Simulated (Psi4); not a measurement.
# A workflow on K2 (SMILES [K][K])

Wanted: a structure relaxation (B97-3c/def2-mTZVP), then vibrational wavenumbers of K2. 

Program for the calculation: Psi4 1.11.

### Step 1. The structure to begin with

The species is K2 (2 atoms), meant as a singlet with charge 0. As SMILES, `[K][K]`. Geometry: a GFN2-xTB relaxation, a rough one for these elements and not checked as a minimum. The run starts from this shape.

Bond lengths: K1–K2 3.390 Å.

### Step 2. A structure relaxation at B97-3c/def2-mTZVP (density fitting) (run 1)

input.dat reads:

```
memory 1.6 GB

molecule molecule1 {
  K
  K 1 3.3905
  units angstrom
  symmetry c1
}

set globals {
  reference rks
  geom_maxiter 60
}

e = opt('b97-3c')
```

The run is started by

```sh
$ psi4 input.dat output.dat -n 1
```

output.dat:

```text
[...]
  Running in c1 symmetry.
[...]
  Nuclear repulsion =   56.343599189461735
[...]
  Multiplicity = 1
[...]
  Nalpha       = 19
  Nbeta        = 19
[...]
    Number of basis functions: 36
[...]
   @DF-RKS iter   1: -1199.74565381932871   -7.26733e-01   1.79832e-03 DIIS/ADIIS
[...]
   @DF-RKS iter   5: -1199.75274351168355   -1.81899e-12   1.02466e-09 DIIS
[...]
    Orbital Energies [Eh]
    ---------------------
    Doubly Occupied:
       1A   -128.756811     2A   -128.756810     3A    -12.925591
       4A    -12.925591     5A    -10.348414     6A    -10.348414
       7A    -10.348396     8A    -10.348396     9A    -10.348395
      10A    -10.348395    11A     -1.284485    12A     -1.284331
      13A     -0.689471    14A     -0.688112    15A     -0.688112
      16A     -0.687857    17A     -0.687857    18A     -0.687027
      19A     -0.092072
[...]
  @DF-RKS Final Energy: -1199.75274351168355
   => Energetics <=
    Nuclear Repulsion Energy =             47.2455426733120376
    One-Electron Energy =               -1743.4656127939413182
    Two-Electron Energy =                 563.3058184888707274
    DFT Exchange-Correlation Energy =     -66.8361478041434083
    Empirical Dispersion Energy =          -0.0023440757814890
    VV10 Nonlocal Energy =                  0.0000000000000000
    Total Energy =                      -1199.7527435116835477
[...]
 Multipole Moments:
 ------------------------------------------------------------------------------------
     Multipole            Electronic (a.u.)      Nuclear  (a.u.)        Total (a.u.)
 ------------------------------------------------------------------------------------
 L = 1.  Multiply by 2.5417464519 to convert [e a0] to [Debye]
 Dipole X            :         -0.0000000            0.0000000           -0.0000000
 Dipole Y            :         -0.0000000            0.0000000           -0.0000000
 Dipole Z            :         -0.0000000            0.0000000           -0.0000000
 Magnitude           :                                                    0.0000000
[...]
  -Total Gradient:
     Atom            X                  Y                   Z
    ------   -----------------  -----------------  -----------------
       1        0.000000000000    -0.000000000000     0.000007385788
       2       -0.000000000000    -0.000000000000    -0.000007385823
[...]
    Final optimized geometry and variables:
    Molecular point group: c1
    Full point group: D_inf_h
    Geometry (in Angstrom), charge = 0, multiplicity = 1:
    K
    K             1    4.043407
    Psi4 run time: 0:00:25.89
[...]
```

The script printed:

```text
Optimizer: Optimization complete!
```

It took 29 s on 1 thread of Intel Xeon at 2.50GHz (Skylake/Cascade Lake), shared host; peak memory 0.27 GiB.

Steps, from the record of the run:

| step | energy from the first frame kept (eV) | largest force (eV/Å) |
| --- | --- | --- |
| 0 | 0.0000 | 0.4991 |
| 1 | -0.0811 | 0.2901 |
| 2 | -0.1279 | 0.1146 |
| 3 | -0.1388 | 0.0347 |
| 4 | -0.1403 | 0.0071 |
| 5 | -0.1404 | 0.0016 |
| 6 | -0.1405 | 0.0004 |

After the run. Bond lengths: K1–K2 4.043 Å.

### Step 3. The harmonic vibrations at B97-3c/def2-mTZVP (density fitting) (run 2)

calc.inp reads:

```
memory 1600 MB

molecule geom {
  0 1
  K      0.00000000     0.00000000    -0.61690865
  K      0.00000000     0.00000000     7.02402508
  units bohr
}

set t 298.15
set rotational_symmetry_number 2

frequency('b97-3c')
print_variables()
```

The run is started by

```sh
$ psi4 calc.inp calc.out -n 1
```

calc.out (excerpt; [...] marks lines left out):

```text
[...]
  Running in d2h symmetry.
[...]
  Nuclear repulsion =   47.245534741733714
[...]
  Multiplicity = 1
[...]
  Nalpha       = 19
  Nbeta        = 19
[...]
    Number of basis functions: 36
[...]
   @DF-RKS iter   1: -1199.75071562855715   -7.50887e-01   3.91079e-03 DIIS/ADIIS
[...]
  Running in c2h symmetry.
[...]
   @DF-RKS iter   7: -1199.75274351191933   -1.96451e-10   3.34559e-09 DIIS
[...]
  @DF-RKS Final Energy: -1199.75274351191933
   => Energetics <=
    Nuclear Repulsion Energy =             47.2455342225182306
    One-Electron Energy =               -1743.4655962829829150
    Two-Electron Energy =                 563.3058104467702378
    DFT Exchange-Correlation Energy =     -66.8361478226156009
    Empirical Dispersion Energy =          -0.0023440756091587
    VV10 Nonlocal Energy =                  0.0000000000000000
    Total Energy =                      -1199.7527435119193342
[...]
 Multipole Moments:
 ------------------------------------------------------------------------------------
     Multipole            Electronic (a.u.)      Nuclear  (a.u.)        Total (a.u.)
 ------------------------------------------------------------------------------------
 L = 1.  Multiply by 2.5417464519 to convert [e a0] to [Debye]
 Dipole X            :          0.0000000            0.0000000            0.0000000
 Dipole Y            :          0.0000000            0.0000000            0.0000000
 Dipole Z            :          0.0000000            0.0000000            0.0000000
 Magnitude           :                                                    0.0000000
[...]
  -Total Gradient:
     Atom            X                  Y                   Z
    ------   -----------------  -----------------  -----------------
       1        0.000000000000     0.000000001094     0.000007380130
       2       -0.000000000000    -0.000000001094    -0.000007380130
[...]
  ==> Harmonic Vibrational Analysis <==
[...]
  Freq [cm^-1]                 74.9367
[...]
  IR activ [km/mol]             0.0000
[...]
  Total E_0, Enthalpy at 0 [K]                                                        -1199.75257279 [Eh]
[...]
  Total H, Enthalpy at  298.15 [K]                                                    -1199.74848441 [Eh]
[...]
  Total G, Gibbs energy at  298.15 [K]                                                -1199.77701285 [Eh]
[...]
```

On the terminal:

```text
Warning: used thermodynamics relations inappropriate for low-frequency modes: ['74.9367']
```

Run time: 34 s. Hardware: 1 thread of Intel Xeon at 2.50GHz (Skylake/Cascade Lake), shared host; peak memory 0.29 GiB.

### Step 4. What came out

```
                                                                           quantity             value
                                  run 1, B97-3c/def2-mTZVP: total energy at the end    -1199.75274 Eh
                                            run 1, B97-3c/def2-mTZVP: dipole moment            0.00 D
                                              run 1, B97-3c/def2-mTZVP: HOMO energy          -2.51 eV
                                              run 1, B97-3c/def2-mTZVP: LUMO energy          -1.66 eV
                                            run 1, B97-3c/def2-mTZVP: HOMO–LUMO gap           0.85 eV
                                              run 1, B97-3c/def2-mTZVP: bond length           4.043 Å
                                      run 2, B97-3c/def2-mTZVP: harmonic wavenumber           75 cm⁻¹
                                        run 2, B97-3c/def2-mTZVP: zero-point energy        0.4 kJ/mol
run 2, B97-3c/def2-mTZVP: ideal-gas entropy at 298.15 K (symmetry number 2 as used)  60.0 cal/(mol K)
```

**Reading.** The optimisation (run 1, B97-3c/def2-mTZVP) took 7 steps and changed the energy by -0.140 eV. The one mode (run 2, B97-3c/def2-mTZVP) is real, so the shape is a minimum at this level.
